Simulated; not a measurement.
# Li3Lu: a trial structure relaxed, part 2 of 2

Where does this trial cell of Li3Lu go when cell and atoms are let free?

DFT PBE, scalar-relativistic, plane waves, PAW.

### Step 4. Final relaxation

The end of the coarse run is made exact in the group found at a tolerance of 0.06 Å and reduced to its primitive cell.

Input file input.yaml:

```yaml
crystal:
  lattice:
    - [0.0, 3.5499131406, 3.5499131406]
    - [3.5499131406, 0.0, 3.5499131406]
    - [3.5499131406, 3.5499131406, 0.0]
  atoms:
    - { symbol: Li, position: [0.5, 0.5, 0.5] }
    - { symbol: Li, position: [0.25, 0.25, 0.25] }
    - { symbol: Li, position: [0.75, 0.75, 0.75] }
    - { symbol: Lu, position: [0.0, 0.0, 0.0] }
basis:
  ecutwfc: 420
kpoints:
  mp_grid: { grid: [12, 12, 12] }
hamiltonian:
  xc: pbe
scf:
  occupations: { method: gaussian, width: 0.1 }
output:
  forces: true
  stress: true
  eigenvalues: true
relax:
  adjacent_minimum: "off"
  f_tol: 0.01
  max_steps: 80
  cell: { stress_tol: 0.05 }
```

On the command line:

```
$ dft run input.yaml --threads 1 --pin off --max-ram 2560MiB --backend cpu --events-out ev --progress --plain --runs-dir out
```

The log of the run, shortened:

```text
Warning: RAYON_NUM_THREADS=1 ignored (pool sized by the plan → 1); use --threads N
[...]
Pseudopotentials: kind: paw
Pseudopotential: Li, paw, valence charge 3, recommended cutoff 420 eV (normal), Li.paw
Pseudopotential: Lu, paw, valence charge 25, recommended cutoff 420 eV (normal), Lu.paw
Functional definition: PBE
[...]
Crystal: 4 atoms, lattice volume = 89.471 Å³
Basis set: ecut = 420 eV, 1807 PW (Γ), exchange–correlation on 72×72×72 points (8 copies of the dense FFT grid, shifted against one another)
Bands: 21, of which v1, the nominal top of the filled ones, is band 17 counted from 1 (16 counted from 0)
Symmetry: 48 space group operations
Space group: Fm-3m (ITA 225), of the structure as read, at distance tolerance 4.5e-5 Å
k-points: 72 of 1728
[...]
SCF iter   1: F=—  HF=-15345.539611 eV  |F-HF|=—  |Δ(HF+E_count)|=         —  Δρ=1.48e-3  dr2=1.69e-3  ethr=1.77e-3  ⟨swp⟩=5.7  Hψ=7178  notcnv=0
[...]
  atom   4  Lu     0.00000000    -0.00000000     0.00000000
[...]
--- Stress (GPa, compression-positive) ---
        0.002484       0.000000       0.000000
        0.000000       0.002484       0.000000
        0.000000       0.000000       0.002484
  P = ⅓ Tr σ = 0.0025 GPa (0.025 kbar)
--- Band table (eV; the first three rows and the last of 72) ---
[... band rows left out ...]
[...]
--- Relaxed structure (2 steps of the walk, 2 accepted, 1 SCFs on fresh bases) ---
  F+E_penalty+E_count = -15345.53582436 eV   max|allowed force component| = 5.782e-18 eV/Å   (the final SCF, on the basis selected at the relaxed cell)
  cell:  # Å, volume = 89.7137 Å³
    - [-6.369215041119488e-36, 3.553117755451781, 3.553117755451781]
    - [3.553117755451781, 0.0, 3.553117755451781]
    - [3.553117755451781, 3.553117755451781, -6.369215041119488e-36]
  atoms:
    - { symbol: Li, position: [0.5, 0.5, 0.5] }
    - { symbol: Li, position: [0.25, 0.25, 0.25] }
    - { symbol: Li, position: [0.75, 0.75, 0.75] }
    - { symbol: Lu, position: [-5.02704456826997e-35, 3.494118277998291e-35, 3.965652056227022e-35] }
```

Run time: 66 s. Hardware: 1 thread of Arm Neoverse N1, shared host; peak memory 0.43 GiB.

Relaxation path:

| step | E - E(step 1) (eV/cell) | largest force component (eV/Å) | pressure (GPa) | volume (Å³) |
| --- | --- | --- | --- | --- |
| 1 | 0.0000 | 0.0000 | 0.06 | 89.47 |
| 2 | 0.0000 | 0.0000 | 0.00 | 89.71 |
| 3 | 0.0000 | 0.0000 | 0.00 | 89.71 |

Step 1 is the start. Step 3 repeats the geometry before it on a plane-wave basis chosen anew for that cell, so its energy need not be comparable with the rows above.

Lengths and angles in the start's conventional setting:

|  | before | after | change |
| --- | --- | --- | --- |
| a (Å) | 7.100 | 7.106 | +0.1 % |
| b (Å) | 7.100 | 7.106 | +0.1 % |
| c (Å) | 7.100 | 7.106 | +0.1 % |
| volume (Å³/atom) | 22.37 | 22.43 | +0.3 % |
| shortest distance (Å) | 3.074 | 3.077 | +0.1 % |
| space group (0.01 Å) | Fm-3m | Fm-3m | same |

Forces and stress were held to the start's 48 operations: a distortion of lower symmetry was not tested.

### Step 5. Changed: xc_grid 4, ecutwfc left out

Input file input.yaml:

```yaml
crystal:
  lattice:
    - [0.0, 3.5531177555, 3.5531177555]
    - [3.5531177555, 0.0, 3.5531177555]
    - [3.5531177555, 3.5531177555, 0.0]
  atoms:
    - { symbol: Li, position: [0.5, 0.5, 0.5] }
    - { symbol: Li, position: [0.25, 0.25, 0.25] }
    - { symbol: Li, position: [0.75, 0.75, 0.75] }
    - { symbol: Lu, position: [0.0, 0.0, 0.0] }
basis:
  xc_grid: 4
kpoints:
  mp_grid: { grid: [12, 12, 12] }
hamiltonian:
  xc: pbe
scf:
  occupations: { method: gaussian, width: 0.1 }
output:
  forces: true
  eigenvalues: true
  stress: true
```

On the command line:

```
$ dft run input.yaml --threads 1 --pin off --max-ram 2560MiB --backend cpu --events-out ev --progress --plain --runs-dir out
```

The log of the run, shortened:

```text
Warning: RAYON_NUM_THREADS=1 ignored (pool sized by the plan → 1); use --threads N
[...]
[... 4 set-up lines as earlier in the session ...]
[...]
Crystal: 4 atoms, lattice volume = 89.714 Å³
Basis set: ecut = 420 eV, 1807 PW (Γ), exchange–correlation on 144×144×144 points (64 copies of the dense FFT grid, shifted against one another)
Bands: 21, of which v1, the nominal top of the filled ones, is band 17 counted from 1 (16 counted from 0)
[... 2 set-up lines as earlier in the session ...]
k-points: 72 of 1728
[...]
SCF iter   1: F=—  HF=-15345.539769 eV  |F-HF|=—  |Δ(HF+E_count)|=         —  Δρ=1.48e-3  dr2=1.67e-3  ethr=1.77e-3  ⟨swp⟩=5.7  Hψ=7164  notcnv=0
[...]
SCF iter   9: F=-15345.535824 eV  HF=-15345.535824 eV  |F-HF|=4.10e-8  |Δ(HF+E_count)|=   4.32e-8  Δρ=6.92e-7  dr2=3.34e-10  ethr=2.62e-11  ⟨swp⟩=5.4  Hψ=6004  notcnv=0
[...]
SCF converged after 9 iterations
Free energy (F): -15345.535824 eV
[...]
E sigma→0 (E₀):  -15345.526185 eV
Entropy (-TS):   -0.019279 eV (-4.820 meV/atom)
Fermi energy:    5.115454 eV
[...]
--- Forces (eV/Å), atoms counted from 1 ---
  atom   1  Li     0.00000000    -0.00000000    -0.00000000
  atom   2  Li    -0.00000000     0.00000000    -0.00000000
  atom   3  Li    -0.00000000     0.00000000    -0.00000000
  atom   4  Lu     0.00000000    -0.00000000    -0.00000000
[...]
--- Stress (GPa, compression-positive) ---
        0.002460       0.000000      -0.000000
       -0.000000       0.002460       0.000000
       -0.000000       0.000000       0.002460
  P = ⅓ Tr σ = 0.0025 GPa (0.025 kbar)
--- Band table (eV; the first three rows and the last of 72) ---
[... band rows left out ...]
[...]
```

Wall time 24 s (1 thread of Arm Neoverse N1, shared host); peak memory 0.53 GiB.

```
    run     ending  energy change  pressure (GPa)  gap (eV)  force (eV/Å)  cycles  time
 step 4  converged              0             0.0      0.00          0.00       -  66 s
variant  converged   0.0 meV/atom             0.0      0.00          0.00       9  24 s
```

The changed input (numerical grids) leaves the energy the same to the digits printed.

### Step 6. Summary of results

What follows sums up all 2 parts. Changes of volume or cell count from the first structure of part 1.

```
                              quantity                                                                      value
symmetry at the end (tolerance 0.05 Å)                                                space group Fm-3m (No. 225)
                     conventional cell  a = 7.106 Å, b = 7.106 Å, c = 7.106 Å, α = 90.00°, β = 90.00°, γ = 90.00°
                                volume                                                              22.43 Å³/atom
              energy over the elements                                                              +0.24 eV/atom
                       gap on the mesh                                                               none (metal)
```

In words: The symmetry goes from space group R-3m (No. 166) to space group Fm-3m (No. 225), and the volume per atom grows by 37.2 % from the first guess. With a positive formation energy it can't be a ground state. No finished test with a distortion of lower symmetry is shown, so the end may be a saddle point. The runs treat Lu without spin-orbit coupling.
